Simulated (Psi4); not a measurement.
# BNH3Cl (SMILES NBCl): a chain of runs

We compute a series of 17 runs (PBE-D3(BJ)/def2-SVP, UPBE-D3(BJ)/def2-SVP) of BClH3N and its partners. 

The calculation is run with Psi4 1.11.

**1. Starting point**

BNH3Cl has 6 atoms, charge 0, and is taken as a singlet. SMILES: `NBCl`. Geometry: relaxed at PBE0-D4/def2-TZVP.

Bond lengths: N1–B2 1.383 Å, B2–Cl3 1.768 Å, N1–H4 1.005 Å, N1–H5 1.006 Å, B2–H6 1.191 Å. Angles: N1–B2–Cl3 119.7°, N1–B2–H6 121.5°, Cl3–B2–H6 118.8°, B2–N1–H4 122.2°, B2–N1–H5 123.2°, H4–N1–H5 114.7°.

**2. The energy at PBE-D3(BJ)/def2-SVP (density fitting) (run 1)**

File input.inp:

```
memory 1600 mb

molecule {
  0 1
  N     -0.74757565    -0.01473986    -1.24343979
  B      0.69844278    -0.30027748     0.91406053
  Cl     1.00136587     2.24745128     3.05379742
  H     -0.96716183    -1.41597179    -2.50691068
  H     -1.66031337     1.59587371    -1.67845474
  H      1.75517762    -2.23346731     1.37401987
  units au
  symmetry c1
}

set basis def2-SVP

energy("pbe-d3bj")
```

The run is started by

```sh
$ psi4 -i input.inp -o input.out -n 1
```

input.out (excerpt; [...] marks lines left out):

```text
[...]
  Running in c1 symmetry.
[...]
  Nuclear repulsion =   85.398153575896458
[...]
  Multiplicity = 1
[...]
  Nalpha       = 16
  Nbeta        = 16
[...]
    Number of basis functions: 61
[...]
   @DF-RKS iter   1:  -540.85431777674444   -2.00141e-03   1.36997e-02 DIIS/ADIIS
[...]
   @DF-RKS iter   9:  -541.18799415046033   -1.77332e-08   3.42477e-07 DIIS
[...]
    Orbital Energies [Eh]
    ---------------------
    Doubly Occupied:
       1A   -100.617427     2A    -14.007311     3A     -9.153802
       4A     -6.981762     5A     -6.975766     6A     -6.974083
       7A     -6.540714     8A     -0.798537     9A     -0.733665
      10A     -0.477650    11A     -0.473532    12A     -0.376951
      13A     -0.319335    14A     -0.303611    15A     -0.252372
      16A     -0.248801
[...]
  @DF-RKS Final Energy:  -541.18799415046033
   => Energetics <=
    Nuclear Repulsion Energy =             85.3981535758964583
    One-Electron Energy =                -914.2723712696107441
    Two-Electron Energy =                 327.7540360105660397
    DFT Exchange-Correlation Energy =     -40.0644529966464518
    Empirical Dispersion Energy =          -0.0033594706656465
    VV10 Nonlocal Energy =                  0.0000000000000000
    Total Energy =                       -541.1879941504603266
[...]
 Multipole Moments:
 ------------------------------------------------------------------------------------
     Multipole            Electronic (a.u.)      Nuclear  (a.u.)        Total (a.u.)
 ------------------------------------------------------------------------------------
 L = 1.  Multiply by 2.5417464519 to convert [e a0] to [Debye]
 Dipole X            :          1.0038117           -1.5168329           -0.5130212
 Dipole Y            :          2.3522330           -2.5325794           -0.1803464
 Dipole Z            :          3.1487841           -4.0964306           -0.9476465
 Magnitude           :                                                    1.0925884
[...]
```

It took 4.5 s on 1 thread of Intel Xeon 6975P-C (Granite Rapids), shared host; peak memory 0.42 GiB.

**3. The distorted shape: a single-point energy at PBE-D3(BJ)/def2-SVP (density fitting) (run 2)**

File job.inp:

```
memory 1600 mb

molecule {
  0 1
  N
  B 1 1.382693
  Cl 2 1.5027 1 119.71538
  H 1 1.005162 2 122.18092 3 179.98563
  H 1 1.006328 4 114.654 2 -179.99702
  H 2 1.190998 1 121.49681 4 -0.00695
  symmetry c1
}

set basis def2-SVP
set reference rks

e_tot, wfn = energy("pbe-d3bj", return_wfn=True)
print_variables()
```

The run is started by

```sh
$ psi4 job.inp job.out -n 1
```

job.out (excerpt; [...] marks lines left out):

```text
[...]
  Running in c1 symmetry.
[...]
  Nuclear repulsion =   92.803893043212184
[...]
  Multiplicity = 1
[...]
  Nalpha       = 16
  Nbeta        = 16
[...]
    Number of basis functions: 61
[...]
   @DF-RKS iter   1:  -540.71966534438923    3.88832e-01   1.50818e-02 ADIIS/DIIS
[...]
   @DF-RKS iter   9:  -541.13819278188771   -2.06689e-08   5.99506e-07 DIIS
[...]
    Orbital Energies [Eh]
    ---------------------
    Doubly Occupied:
       1A   -100.621638     2A    -13.986857     3A     -9.166360
       4A     -6.992746     5A     -6.988267     6A     -6.985583
       7A     -6.510167     8A     -0.808735     9A     -0.760735
      10A     -0.465263    11A     -0.463361    12A     -0.396679
      13A     -0.335387    14A     -0.332045    15A     -0.246445
      16A     -0.235016
[...]
  @DF-RKS Final Energy:  -541.13819278188771
   => Energetics <=
    Nuclear Repulsion Energy =             92.8038930432121845
    One-Electron Energy =                -928.7842308636306825
    Two-Electron Energy =                 335.0293593044696081
    DFT Exchange-Correlation Energy =     -40.1837458806173018
    Empirical Dispersion Energy =          -0.0034683853215722
    VV10 Nonlocal Energy =                  0.0000000000000000
    Total Energy =                       -541.1381927818877102
[...]
 Multipole Moments:
 ------------------------------------------------------------------------------------
     Multipole            Electronic (a.u.)      Nuclear  (a.u.)        Total (a.u.)
 ------------------------------------------------------------------------------------
 L = 1.  Multiply by 2.5417464519 to convert [e a0] to [Debye]
 Dipole X            :          0.0001252           -0.0000794            0.0000459
 Dipole Y            :         -2.8584538            2.8203636           -0.0380902
 Dipole Z            :          3.0049676           -3.7561782           -0.7512106
 Magnitude           :                                                    0.7521756
[...]
```

It took 4.5 s on 1 thread of Intel Xeon 6975P-C (Granite Rapids), shared host; peak memory 0.42 GiB.

Runs 3 to 7 aren't shown in full; the table further down has their settings and results.

**4. The distorted shape: a single-point energy at PBE-D3(BJ)/def2-SVP (density fitting) (run 8)**

File bclh3n.inp:

```
memory 1.6 GB

molecule {
  0 1
  N
  B 1 R2
  Cl 2 R3 1 A3
  H 1 R4 2 A4 3 D4
  H 1 R5 4 A5 2 D5
  H 2 R6 1 A6 4 D6

  R2 = 1.382693
  R3 = 3.1822
  A3 = 119.71537
  R4 = 1.005162
  A4 = 122.18092
  D4 = 179.98562
  R5 = 1.006328
  A5 = 114.654
  D5 = -179.99702
  R6 = 1.190998
  A6 = 121.49681
  D6 = -0.00695
  symmetry c1
}


energy('pbe-d3bj/def2-SVP')
```

The run is started by

```sh
$ psi4 -i bclh3n.inp -o bclh3n.out -n 1
```

bclh3n.out (excerpt; [...] marks lines left out):

```text
[...]
  Running in c1 symmetry.
[...]
  Nuclear repulsion =   63.863954204805019
[...]
  Multiplicity = 1
[...]
  Nalpha       = 16
  Nbeta        = 16
[...]
    Number of basis functions: 61
[...]
   @DF-RKS iter   1:  -540.75263888867767   -3.03762e-01   1.30051e-02 DIIS/ADIIS
[...]
   @DF-RKS iter  11:  -541.04583468086946   -4.90587e-07   7.83569e-07 DIIS
[...]
    Orbital Energies [Eh]
    ---------------------
    Doubly Occupied:
       1A   -100.557046     2A    -14.069487     3A     -9.088291
       4A     -6.919976     5A     -6.908636     6A     -6.908577
       7A     -6.628443     8A     -0.851487     9A     -0.627299
      10A     -0.532412    11A     -0.525385    12A     -0.395012
      13A     -0.329233    14A     -0.230848    15A     -0.192121
      16A     -0.191535
[...]
  @DF-RKS Final Energy:  -541.04583468086946
   => Energetics <=
    Nuclear Repulsion Energy =             63.8639542048050188
    One-Electron Energy =                -871.5827874008884919
    Two-Electron Energy =                 306.5823700611680351
    DFT Exchange-Correlation Energy =     -39.9065267536300965
    Empirical Dispersion Energy =          -0.0028447923238663
    VV10 Nonlocal Energy =                  0.0000000000000000
    Total Energy =                       -541.0458346808694614
[...]
 Multipole Moments:
 ------------------------------------------------------------------------------------
     Multipole            Electronic (a.u.)      Nuclear  (a.u.)        Total (a.u.)
 ------------------------------------------------------------------------------------
 L = 1.  Multiply by 2.5417464519 to convert [e a0] to [Debye]
 Dipole X            :          0.0001122           -0.0000795            0.0000327
 Dipole Y            :         -2.9843724            4.9169918            1.9326194
 Dipole Z            :          2.7882379           -4.9528189           -2.1645810
 Magnitude           :                                                    2.9017974
[...]
```

Run time: 4.8 s. Hardware: 1 thread of Intel Xeon 6975P-C (Granite Rapids), shared host; peak memory 0.4 GiB.

Runs 9 to 16 aren't shown in full; the table further down has their settings and results.

(Part 1 of 2 ends here.)
